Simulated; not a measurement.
# K3Ag: which structure is lowest, part 3 of 3

Which of 2 starting structures gives the lowest energy for K3Ag? Each is relaxed alike.

DFT PBE, scalar-relativistic, plane waves, PAW. Earlier steps stand in the parts before.

### 8 Changed: ecutrho_ratio 9, mp_grid.grid [15, 15, 15]

input.yaml reads:

```yaml
crystal:
  lattice:
    - [0.0, 4.5304712308, 4.5304712308]
    - [4.5304712308, 0.0, 4.5304712308]
    - [4.5304712308, 4.5304712308, 0.0]
  atoms:
    - { symbol: K, position: [0.5, 0.5, 0.5] }
    - { symbol: K, position: [0.25, 0.25, 0.25] }
    - { symbol: K, position: [0.75, 0.75, 0.75] }
    - { symbol: Ag, position: [0.0, 0.0, 0.0] }
basis:
  ecutwfc: 420
  ecutrho_ratio: 9
kpoints:
  mp_grid: { grid: [15, 15, 15] }
hamiltonian:
  xc: pbe
scf:
  occupations: { method: gaussian, width: 0.1 }
output:
  forces: true
  eigenvalues: true
  stress: true
```

On the command line:

```sh
$ dft run input.yaml --threads 1 --pin off --max-ram 2560MiB --backend cpu --events-out ev --progress --plain --runs-dir out
```

What it wrote (excerpt; [...] marks lines left out):

```text
Warning: RAYON_NUM_THREADS=1 ignored (pool sized by the plan → 1); use --threads N
[...]
Pseudopotentials: kind: paw
Pseudopotential: K, paw, valence charge 9, recommended cutoff 420 eV (normal), K.paw
Pseudopotential: Ag, paw, valence charge 19, recommended cutoff 420 eV (normal), Ag.paw
Functional definition: PBE
[...]
Crystal: 4 atoms, lattice volume = 185.977 Å³
[...]
--- Forces (eV/Å), atoms counted from 1 ---
  atom   1  K      0.00000000    -0.00000000    -0.00000000
  atom   2  K      0.00000000    -0.00000000     0.00000000
  atom   3  K     -0.00000000     0.00000000     0.00000000
  atom   4  Ag    -0.00000000     0.00000000     0.00000000
[...]
--- Stress (GPa, compression-positive) ---
       -0.017687       0.000000       0.000000
       -0.000000      -0.017687      -0.000000
        0.000000       0.000000      -0.017687
  P = ⅓ Tr σ = -0.0177 GPa (-0.177 kbar)
--- Band table (eV; the first three rows and the last of 120) ---
[...]
```

Wall time 24 s (1 thread of Arm Neoverse V2, shared host); peak memory 0.92 GiB.

```
    run     ending  energy change  pressure (GPa)  gap (eV)  force (eV/Å)  cycles  time
 step 7  converged              0             0.0      0.00          0.00       -  53 s
variant  converged  -0.3 meV/atom             0.0      0.00          0.00       8  24 s
```

Changing the numerical grids and k-point mesh leaves the energy as it was (-0.3 meV/atom).

### 9 Second relaxation (candidate B)

input.yaml reads:

```yaml
crystal:
  lattice:
    - [0.0, 4.5304712308, 4.5304712308]
    - [4.5304712308, 0.0, 4.5304712308]
    - [4.5304712308, 4.5304712308, 0.0]
  atoms:
    - { symbol: K, position: [0.5, 0.5, 0.5] }
    - { symbol: K, position: [0.25, 0.25, 0.25] }
    - { symbol: K, position: [0.75, 0.75, 0.75] }
    - { symbol: Ag, position: [0.0, 0.0, 0.0] }
basis:
  ecutwfc: 420
kpoints:
  mp_grid: { grid: [10, 10, 10] }
hamiltonian:
  xc: pbe
scf:
  occupations: { method: gaussian, width: 0.1 }
output:
  forces: true
  stress: true
  eigenvalues: true
relax:
  adjacent_minimum: "off"
  f_tol: 0.01
  max_steps: 80
  cell: { stress_tol: 0.05 }
```

On the command line:

```sh
$ dft run input.yaml --threads 1 --pin off --max-ram 2560MiB --backend cpu --events-out ev --progress --plain --runs-dir out
```

What it wrote (excerpt; [...] marks lines left out):

```text
Warning: RAYON_NUM_THREADS=1 ignored (pool sized by the plan → 1); use --threads N
[...]
[... 4 set-up lines as earlier in the session ...]
[...]
Crystal: 4 atoms, lattice volume = 185.977 Å³
[...]
  F+E_penalty+E_count = -12203.48526508 eV   max|allowed force component| = 1.099e-17 eV/Å   (the final SCF, on the basis selected at the relaxed cell)
  cell:  # Å, volume = 185.9774 Å³
    - [0.0, 4.5304712308, 4.5304712308]
    - [4.5304712308, 0.0, 4.5304712308]
    - [4.5304712308, 4.5304712308, 0.0]
  atoms:
    - { symbol: K, position: [0.5, 0.5, 0.5] }
    - { symbol: K, position: [0.25, 0.25, 0.25] }
    - { symbol: K, position: [0.7500000000000001, 0.7500000000000001, 0.7500000000000001] }
    - { symbol: Ag, position: [0.0, 0.0, 0.0] }
```

Wall time 22 s (1 thread of Arm Neoverse V2, shared host); peak memory 0.51 GiB.

Relaxation path:

```
step  E - E(step 1) (eV/cell)  largest force component (eV/Å)  pressure (GPa)  volume (Å³)
   1                   0.0000                          0.0000           -0.02       185.98
   2                   0.0000                          0.0000           -0.02       185.98
```

Step 1 is the start. Step 2 repeats the geometry before it on a plane-wave basis chosen anew for that cell, so its energy need not be comparable with the rows above.

Lengths and angles in the start's conventional setting:

|  | before | after | change |
| --- | --- | --- | --- |
| a (Å) | 9.061 | 9.061 | 0.0 % |
| b (Å) | 9.061 | 9.061 | 0.0 % |
| c (Å) | 9.061 | 9.061 | 0.0 % |
| volume (Å³/atom) | 46.49 | 46.49 | 0.0 % |
| shortest distance (Å) | 3.924 | 3.924 | 0.0 % |
| space group (0.01 Å) | Fm-3m | Fm-3m | same |

Forces and stress were held to the start's 48 operations: a distortion of lower symmetry was not tested.

### 10 Changed: hubbard.sites [{species: Ag, l: d, u_eff: 8.0}], hubbard.double_counting fll

input.yaml: that of step 9 with these lines changed.

```diff
@@ -16,2 +16,3 @@
   xc: pbe
+  hubbard: { sites: [{ species: Ag, l: d, u_eff: 8.0 }], double_counting: fll }
 scf:
@@ -20,8 +21,3 @@
   forces: true
+  eigenvalues: true
   stress: true
-  eigenvalues: true
-relax:
-  adjacent_minimum: "off"
-  f_tol: 0.01
-  max_steps: 80
-  cell: { stress_tol: 0.05 }
```

On the command line:

```sh
$ dft run input.yaml --threads 1 --pin off --max-ram 2560MiB --backend cpu --events-out ev --progress --plain --runs-dir out
```

What it wrote (excerpt; [...] marks lines left out):

```text
Warning: RAYON_NUM_THREADS=1 ignored (pool sized by the plan → 1); use --threads N
K: projections on atomic orbitals take those of the free atom [Ne] 3s2 3p6 4s1, of charge +0.00 (hamiltonian.pseudopotentials.projection_atoms); the dataset's partial waves leave at most 2.3e-7 of an orbital's norm unspanned inside its sphere
[...]
  atom   1  K      0.00000000    -0.00000000     0.00000000
  atom   2  K      0.00000000    -0.00000000     0.00000000
  atom   3  K     -0.00000000    -0.00000000     0.00000000
  atom   4  Ag    -0.00000000     0.00000000     0.00000000
[...]
--- Stress (GPa, compression-positive) ---
        0.119465       0.000000       0.000000
       -0.000000       0.119465       0.000000
        0.000000       0.000000       0.119465
  P = ⅓ Tr σ = 0.1195 GPa (1.195 kbar)
--- Band table (eV; the first three rows and the last of 47) ---
[...]
Occupation matrices written to <dir>
```

Run time: 14 s. Hardware: 1 thread of Arm Neoverse V2, shared host; peak memory 0.61 GiB.

```
    run     ending                                         energy change  pressure (GPa)  gap (eV)  force (eV/Å)  cycles  time
 step 9  converged                                                     0             0.0      0.00          0.00       -  22 s
variant  converged  +26.3 meV/atom (U changed: no physical gain or loss)             0.1      0.00          0.00       9  14 s
```

Changing the Hubbard U moves the energy by +26.3 meV/atom. The U term adds an energy of its own, so the shift says nothing about which run is better.

### 11 Ranking

What follows sums up all 3 parts.

Formation energies count from the elements, computed with the same settings in runs not shown here.

```
candidate                                   start  space group at the end  atoms  volume (Å³/atom)  energy above the lowest (meV/atom)  gap on the mesh (eV)  formation energy (eV/atom)
        A  Ni3Sn (D0_19) type (P6_3/mmc, No. 194)                P6_3/mmc      8             47.51                                 0.0                  0.00                      +0.082
        B  anti-BiF3 (D0_3) type (Fm-3m, No. 225)                   Fm-3m      4             46.49                                23.7                  0.00                      +0.106
```

In words: A (P6_3/mmc) is lowest, 24 meV/atom under B. Other structures, not tried here, may lie lower. The lowest formation energy here, +0.08 eV/atom, is positive, so the elements lie lower than the structures tried; another structure of the compound can lie lower.
